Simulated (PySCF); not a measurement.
# C₅H₉FS: runs on many settings

Aim: see how C₅H₉FS (`CCC[C@]1(F)CS1`) answers to the choice of functional, basis, grid and SCF options, and what happens with inputs that are wrong on purpose.

The runs use PySCF 2.14.0, with density-fitted response routines of our own; the level of theory stands in each step. All values are computed, except where a source is named. Atoms count from 0, in the outputs and in this text.

### 1 The starting structure

16 atoms, charge 0, multiplicity 1; geometry from: GFN2-xTB.

Bonds of the start (Å): C0–C1 1.52, C1–C2 1.53, C2–C3 1.51, C3–F4 1.36, C3–C5 1.48, C5–S6 1.81, S6–C3 1.81, C0–H7 1.09, C0–H8 1.09, C0–H9 1.09, C1–H10 1.09, C1–H11 1.09, C2–H12 1.09, C2–H13 1.09, C5–H14 1.08, C5–H15 1.08.

### 2 Nuclear shieldings: PBE0/pcSseg-1

The job: settings as JSON, then the geometry in Å.

```
{"job": {"kind": "nmr", "xc": "PBE0", "basis": "pcSseg-1"}, "charge": 0, "multiplicity": 1}
C      1.505833     0.819791     0.454398
C      1.293452    -0.358432    -0.488168
C     -0.007541    -1.123015    -0.217153
C     -1.228385    -0.282089    -0.483226
F     -1.265948     0.170667    -1.768100
C     -1.833732     0.617179     0.524160
S     -2.820728    -0.853948     0.157293
H      1.472140     0.495053     1.492405
H      0.746793     1.583293     0.302341
H      2.478355     1.269752     0.271095
H      1.288070    -0.002875    -1.520217
H      2.121502    -1.061303    -0.380363
H     -0.049108    -1.999421    -0.868555
H     -0.044227    -1.464245     0.818600
H     -2.260238     1.549819     0.178483
H     -1.403836     0.648717     1.515596
```

Level: GIAO PBE0/pcSseg-1 NMR shielding, non-relativistic, gas phase.

The run is started by

```console
$ OMP_NUM_THREADS=1 python probes_run.py task.json out
```

One launch serves the whole session: the jobs run in the order shown.

Standard output:

```text
coarse grid: 13720 points
cycle   1  E = -693.3277707382  dE =  8.418e-01  |g| = 5.534e-01  |ddm| = 3.521e+00
cycle   2  E = -693.2860119673  dE =  4.176e-02  |g| = 7.637e-01  |ddm| = 9.387e-01
cycle   3  E = -693.3906263852  dE = -1.046e-01  |g| = 8.476e-02  |ddm| = 5.549e-01
cycle   4  E = -693.3920291451  dE = -1.403e-03  |g| = 3.360e-02  |ddm| = 9.839e-02
cycle   5  E = -693.3922889208  dE = -2.598e-04  |g| = 8.704e-03  |ddm| = 3.946e-02
cycle   6  E = -693.3923077512  dE = -1.883e-05  |g| = 3.039e-03  |ddm| = 1.445e-02
cycle   7  E = -693.3923096755  dE = -1.924e-06  |g| = 7.180e-04  |ddm| = 3.405e-03
final grid: 127744 points
cycle   8  E = -693.4432080921  dE = -3.942e-05  |g| = 9.860e-03  |ddm| = 2.936e-02
cycle   9  E = -693.4431792974  dE =  2.879e-05  |g| = 1.467e-02  |ddm| = 2.146e-02
cycle  10  E = -693.4432311722  dE = -5.187e-05  |g| = 1.396e-03  |ddm| = 1.462e-02
cycle  11  E = -693.4432316596  dE = -4.874e-07  |g| = 2.774e-04  |ddm| = 1.678e-03
cycle  12  E = -693.4432316771  dE = -1.754e-08  |g| = 5.698e-05  |ddm| = 2.830e-04
cycle  13  E = -693.4432316777  dE = -6.098e-10  |g| = 2.397e-05  |ddm| = 7.577e-05
converged SCF energy = -693.4432316777

GIAO shielding tensors (ppm)
atom      isotropic    diamagn.    paramagn.     s11        s22        s33       span
  0 C      171.203     248.353     -77.150    159.240    170.283    184.085     24.844
  1 C      163.789     247.175     -83.387    153.717    165.058    172.591     18.874
  2 C      141.488     248.048    -106.561    121.432    143.641    159.391     37.959
  3 C       89.806     243.120    -153.314     36.704     81.211    151.504    114.800
  4 F      350.838     475.662    -124.825    308.836    326.328    417.348    108.512
  5 C      152.787     252.090     -99.303    126.211    158.116    174.032     47.821
  6 S      658.527    1054.318    -395.791    214.394    677.067   1084.122    869.729
  7 H       31.080      30.706       0.375     27.343     28.957     36.941      9.598
  8 H       30.443      31.685      -1.243     25.349     31.377     34.602      9.253
  9 H       30.443      28.834       1.609     25.641     27.492     38.197     12.556
 10 H       29.747      30.712      -0.965     25.437     28.882     34.921      9.485
 11 H       30.158      29.978       0.180     24.280     28.806     37.387     13.106
 12 H       28.534      29.436      -0.901     23.189     28.873     33.541     10.351
 13 H       30.460      31.174      -0.714     25.304     30.615     35.461     10.157
 14 H       28.777      28.923      -0.146     23.587     25.929     36.814     13.227
 15 H       29.427      30.601      -1.174     24.943     26.422     36.916     11.972
```

It took 27 s on 1 thread of Arm Neoverse V1, shared host; peak memory 0.77 GiB.

The references, computed at this level on geometries of the same kind, shield at (ppm): 1H TMS 31.72, 13C TMS 186.9, 19F CFCl3 170.9, 33S CS2 504. Their shielding less the atom's gives the shift. The references are single molecules in the gas phase, so shifts against H2O, NH3, PH3, H3PO4 or CFCl3 are not on the usual liquid scales and can be off by tens of ppm. Atoms listed in one row are averaged.

```
     atoms                                   environment  σ (ppm)  δ (ppm)  δ scaled to CDCl3
        C3  three-membered-ring carbon bearing a halogen     89.8     97.1               88.5
        C2                                       sp3 CH2    141.5     45.4               42.4
        C5                          thiirane ring carbon    152.8     34.1               27.0
        C1                                       sp3 CH2    163.8     23.1               20.7
        C0                                 methyl carbon    171.2     15.7               13.4
       H12                        hydrogen on an sp3 CH2    28.53     3.18               3.11
       H14            hydrogen on a thiirane ring carbon    28.78     2.94               2.88
       H15            hydrogen on a thiirane ring carbon    29.43     2.29               2.26
       H10                        hydrogen on an sp3 CH2    29.75     1.97               1.96
       H11                        hydrogen on an sp3 CH2    30.16     1.56               1.58
       H13                        hydrogen on an sp3 CH2    30.46     1.26               1.29
H7, H8, H9                   hydrogen on a methyl carbon    30.66     1.06               1.11
        F4                     fluorine on an sp3 carbon    350.8   -179.9                  –
        S6                                sulfide sulfur      659     -155                  –
```

The scaled column applies a straight-line fit of computed shieldings to shifts measured in CDCl3, with any fitted terms for Cl, Br or S neighbours, and one for carbons that bear F (root-mean-square error 0.16 ppm for H, 1.9 ppm for C).

Charges from the same density, by scheme (e):

```csv
atoms,Mulliken,IAO,Hirshfeld,ESP fit
C0,-0.29,-0.42,-0.12,-0.24
C1,-0.27,-0.25,-0.07,0.28
C2,-0.16,-0.27,-0.08,-0.17
C3,0.04,0.26,0.10,0.24
F4,-0.28,-0.30,-0.09,-0.20
C5,-0.22,-0.34,-0.08,-0.25
S6,-0.04,-0.01,-0.06,-0.17
```

Mayer bond orders: C0–C1 1.05, C1–C2 1.03, C2–C3 0.97, C3–F4 0.91, C3–C5 0.96, C5–S6 0.94, S6–C3 0.99.

Ring of atoms C3, C5, S6: NICS(0) -44.7, NICS(1) -7.8, NICS(1)zz -18.8 ppm (means of both faces; NICS(1) differs between them: -9.2 and -6.5).

The two faces differ (NICS(1)zz -16.1 and -21.5 ppm).

In rings of three or four atoms NICS is ruled by the nearby σ bonds, so it says little on aromaticity.

Orbitals, density, ELF and potential are computed afterwards from the orbital file.

Frontier orbitals at PBE0/pcSseg-1, with the share of their density that lies nearest to each atom:

| orbital | energy (eV) | lies on |
| --- | --- | --- |
| HOMO | -6.85 | S6 83 % |
| LUMO | 0.13 | S6 45 %; C3, C5 about 16 % each |

ELF in a plane through or near 6 of the atoms.

Ten even steps from ' ' (0.00) to '@' (1.00):
```
                                                        
                                                        
                                                        
                                                        
                                                        
            ::::......::::..    ..::..                  
          **%%%%**==++**++--  ::**##**==--..            
        ..##@@@@%%++--****::  --##%%==++==--..          
          ++%%%%##::..++==    ::++++====**++--::..      
              ..::**%%**::    --++##++%%%%##%%##==::    
              ..--****++++====**++==++==....##%%##==..  
          ..%%@@@@@@**%%@@--..%%%%**##======++@@##++..  
          --@@@@@@@@##**##::::****==**##++++%%%%**==    
          ::@@@@@@@@--..++%%@@##--..::**######**--..    
            ..++**::  ..##@@@@@@**    ..::::::..        
                      ::%%@@@@@@**                      
                        ::**##==..                      
                                                        
                                                        
                                                        
```
The map spans 10.9 Å across and 9.5 Å up, centred on the molecule. Atoms in the plane (x, y in Å): C0 (-1.5, 0.9), C2 (0.0, -1.1), C5 (1.8, 0.8), S6 (2.8, -0.6), H11 (-2.1, -1.1), H12 (0.1, -2.2).

On the surface of density 0.002 e/bohr³ the electrostatic potential runs from -1.07 V near S6 to 1.08 V near H15.

### 3 Ultraviolet spectrum: PBE0/def2-SVPD

Settings changed since step 2:

```diff
@@ -1,2 +1,2 @@
-{"job": {"kind": "nmr", "xc": "PBE0", "basis": "pcSseg-1"}, "charge": 0, "multiplicity": 1}
+{"job": {"kind": "uv", "xc": "PBE0", "basis": "def2-SVPD", "nstates": 6, "ntriplets": 2}, "charge": 0, "multiplicity": 1}
 C      1.505833     0.819791     0.454398
```

Method: TDDFT PBE0/def2-SVPD, vertical, gas phase, core orbitals frozen in the response.

Standard output:

```text
coarse grid: 13720 points
cycle   1  E = -693.0400855101  dE =  7.783e-01  |g| = 5.173e-01  |ddm| = 6.550e+00
cycle   2  E = -693.0026783956  dE =  3.741e-02  |g| = 7.067e-01  |ddm| = 1.784e+00
cycle   3  E = -693.0980401083  dE = -9.536e-02  |g| = 8.289e-02  |ddm| = 1.055e+00
cycle   4  E = -693.0994349656  dE = -1.395e-03  |g| = 3.102e-02  |ddm| = 2.488e-01
cycle   5  E = -693.0996611965  dE = -2.262e-04  |g| = 8.818e-03  |ddm| = 7.839e-02
cycle   6  E = -693.0996815528  dE = -2.036e-05  |g| = 2.839e-03  |ddm| = 2.756e-02
cycle   7  E = -693.0996835301  dE = -1.977e-06  |g| = 6.491e-04  |ddm| = 6.030e-03
final grid: 127744 points
cycle   8  E = -693.1773103446  dE = -4.324e-05  |g| = 9.740e-03  |ddm| = 1.432e-01
cycle   9  E = -693.1772799496  dE =  3.039e-05  |g| = 1.458e-02  |ddm| = 4.123e-02
cycle  10  E = -693.1773335170  dE = -5.357e-05  |g| = 1.434e-03  |ddm| = 2.898e-02
cycle  11  E = -693.1773340613  dE = -5.443e-07  |g| = 2.861e-04  |ddm| = 4.104e-03
cycle  12  E = -693.1773340809  dE = -1.954e-08  |g| = 6.437e-05  |ddm| = 7.773e-04
cycle  13  E = -693.1773340816  dE = -7.515e-10  |g| = 3.137e-05  |ddm| = 2.342e-04
converged SCF energy = -693.1773340816

Static polarisability (au): isotropic 79.426, principal 68.156 74.579 95.544

Singlet excitations
state   eV       nm        f      main configurations
  1   4.9823    248.8   0.00034   H->L 0.97
  2   6.3797    194.3   0.00733   H->L+1 0.80, H->L+2 0.13
  3   6.4960    190.9   0.03441   H->L+2 0.86, H->L+1 0.12
  4   7.0858    175.0   0.01442   H-1->L 0.57, H->L+4 0.26
  5   7.2129    171.9   0.08929   H->L+4 0.37, H-1->L 0.30, H->L+3 0.26
  6   7.3278    169.2   0.00399   H->L+3 0.58, H->L+4 0.26

Triplet excitations (Tamm-Dancoff, eV): 4.5206 5.7445
```

Wall time 42 s (1 thread of Arm Neoverse V1, shared host); peak memory 0.88 GiB.

The orbitals next to the gap, with their largest atomic shares:

```csv
orbital,eV,atoms
HOMO−3,-9.80,"C1 28 %, C0 18 %, H10 17 %"
HOMO−2,-9.10,"S6 25 %, C5 23 %, C3 12 %"
HOMO−1,-8.47,"S6 35 %, C3 19 %, F4 14 %"
HOMO,-6.89,"S6 74 %, C5 10 %, C3 6 %"
LUMO,-0.15,"S6 52 %, C5 18 %, C3 13 %"
LUMO+1,0.53,"S6 18 %, C0 14 %, C1 9 %"
LUMO+2,0.92,"S6 68 %, C5 9 %, H15 5 %"
```

With each of the 6 states as a Gaussian band of 0.4 eV half-width at 1/e, the curve within the window shown has maxima at 173 nm (ε 4,400) L/(mol cm). Beyond the last state computed it falls off for lack of states. The curve at chosen wavelengths:

nm, ε (L/mol/cm) and a bar:
```
      163       1418 ##########
      168       3384 #######################
      173       4366 ##############################
      177       3813 ##########################
      182       2643 ##################
      187       2070 ##############
      192       1845 #############
      197       1441 ##########
      201        995 #######
      206        503 ###
      211        205 #
      216         70 
      221         21 
      225          9 
      230          6 
      235          8 
      240         11 
      245         13 
      249         14 
      254         13 
      259         11 
      264          8 
      269          6 
      273          4 
      278          3 
      283          2
```

Leading natural transition orbitals of singlet state 5: the hole lies on S6 82 %; the particle on H14 39 %; S6 19 %; F4 11 %.

Leading natural transition orbitals of singlet state 1: the hole lies on S6 83 %; the particle on S6 49 %; C3, C5 about 16 % each.

Further results of this job:

```
           property  computed
  dipole moment (D)      2.42
polarisability (Å³)     11.77
 HOMO–LUMO gap (eV)      6.74
      −ε(HOMO) (eV)      6.89
```

### 4 Indirect couplings: B3LYP/6-31G

Settings changed since step 3:

```diff
@@ -1,2 +1,2 @@
-{"job": {"kind": "uv", "xc": "PBE0", "basis": "def2-SVPD", "nstates": 6, "ntriplets": 2}, "charge": 0, "multiplicity": 1}
+{"job": {"kind": "j", "xc": "B3LYP", "basis": "6-31G", "scf": {"max_cycle": 70}}, "charge": 0, "multiplicity": 3}
 C      1.505833     0.819791     0.454398
```

With the program's defaults for keys left out, this is: B3LYP/6-31G.

Standard output:

```text
NotImplementedError: this response code serves closed shells only; the SCF ended at -693.66542527 Eh with <S^2> = 2.0039
```

Run time: 11 s. Hardware: 1 thread of Arm Neoverse V1, shared host; peak memory 0.56 GiB.

**What went wrong.** The input makes an open shell, and this response code serves closed shells alone. Cure: restore the closed-shell charge and spin, or use an unrestricted response code.

### 5 Shielding tensors: BLYP/6-31G*

Settings changed since step 4:

```diff
@@ -1,2 +1,2 @@
-{"job": {"kind": "j", "xc": "B3LYP", "basis": "6-31G", "scf": {"max_cycle": 70}}, "charge": 0, "multiplicity": 3}
+{"job": {"kind": "nmr", "xc": "BLYP", "basis": "6-31G*", "pop": false, "grid": 3, "scf": {"level_shift": 0.3}}, "charge": 0, "multiplicity": 1}
 C      1.505833     0.819791     0.454398
```

Method: GIAO BLYP/6-31G* NMR shielding, non-relativistic, gas phase.

Standard output:

```text
final grid: 192008 points
cycle   1  E = -693.6731944469  dE =  6.695e-01  |g| = 7.171e-01  |ddm| = 3.602e+00
cycle   2  E = -693.6636301895  dE =  9.564e-03  |g| = 8.707e-01  |ddm| = 1.285e+00
cycle   3  E = -693.7801390954  dE = -1.165e-01  |g| = 2.449e-01  |ddm| = 3.826e-01
cycle   4  E = -693.7939280318  dE = -1.379e-02  |g| = 7.346e-02  |ddm| = 2.104e-01
cycle   5  E = -693.7949664992  dE = -1.038e-03  |g| = 1.522e-02  |ddm| = 7.083e-02
cycle   6  E = -693.7950348709  dE = -6.837e-05  |g| = 2.955e-03  |ddm| = 2.216e-02
cycle   7  E = -693.7950384726  dE = -3.602e-06  |g| = 1.234e-03  |ddm| = 6.315e-03
cycle   8  E = -693.7950390925  dE = -6.200e-07  |g| = 3.540e-04  |ddm| = 2.416e-03
cycle   9  E = -693.7950391738  dE = -8.128e-08  |g| = 1.584e-04  |ddm| = 1.024e-03
cycle  10  E = -693.7950391899  dE = -1.605e-08  |g| = 7.652e-05  |ddm| = 4.202e-04
cycle  11  E = -693.7950391937  dE = -3.889e-09  |g| = 3.786e-05  |ddm| = 2.095e-04
cycle  12  E = -693.7950391948  dE = -1.016e-09  |g| = 1.746e-05  |ddm| = 1.027e-04
cycle  13  E = -693.7950391950  dE = -2.428e-10  |g| = 8.934e-06  |ddm| = 5.301e-05
level shift removed, Fock matrix diagonalised once more
converged SCF energy = -693.7950391950

GIAO shielding tensors (ppm)
atom      isotropic    diamagn.    paramagn.     s11        s22        s33       span
  0 C      172.880     247.844     -74.963    162.161    171.947    184.533     22.373
  1 C      164.453     242.386     -77.933    155.501    165.675    172.183     16.683
  2 C      143.929     246.995    -103.066    125.731    145.500    160.556     34.825
  3 C       93.314     239.849    -146.535     37.931     89.936    152.074    114.143
  4 F      342.473     472.791    -130.318    293.758    331.610    402.051    108.294
  5 C      156.141     256.979    -100.839    132.654    159.986    175.782     43.128
  6 S      647.489    1053.526    -406.037    245.742    657.060   1039.664    793.923
  7 H       31.677      31.595       0.083     28.493     29.869     36.669      8.176
  8 H       31.016      32.516      -1.500     26.364     32.120     34.562      8.198
  9 H       31.238      29.905       1.333     26.972     28.918     37.824     10.853
 10 H       30.311      30.372      -0.060     26.492     29.763     34.679      8.187
 11 H       30.765      29.539       1.225     25.494     30.005     36.795     11.301
 12 H       29.264      29.199       0.065     24.440     30.098     33.254      8.814
 13 H       30.813      31.439      -0.627     26.129     31.344     34.966      8.837
 14 H       29.570      30.224      -0.654     24.706     27.215     36.789     12.083
 15 H       30.030      32.448      -2.419     25.868     27.341     36.880     11.012
```

It took 30 s on 1 thread of Arm Neoverse V1, shared host; peak memory 0.58 GiB.

In short: δ C3 95.0, C2 44.4, C5 32.1, C1 23.8, H12 3.19, H14 2.89 ppm.

(Continued in part 2 of 2.)
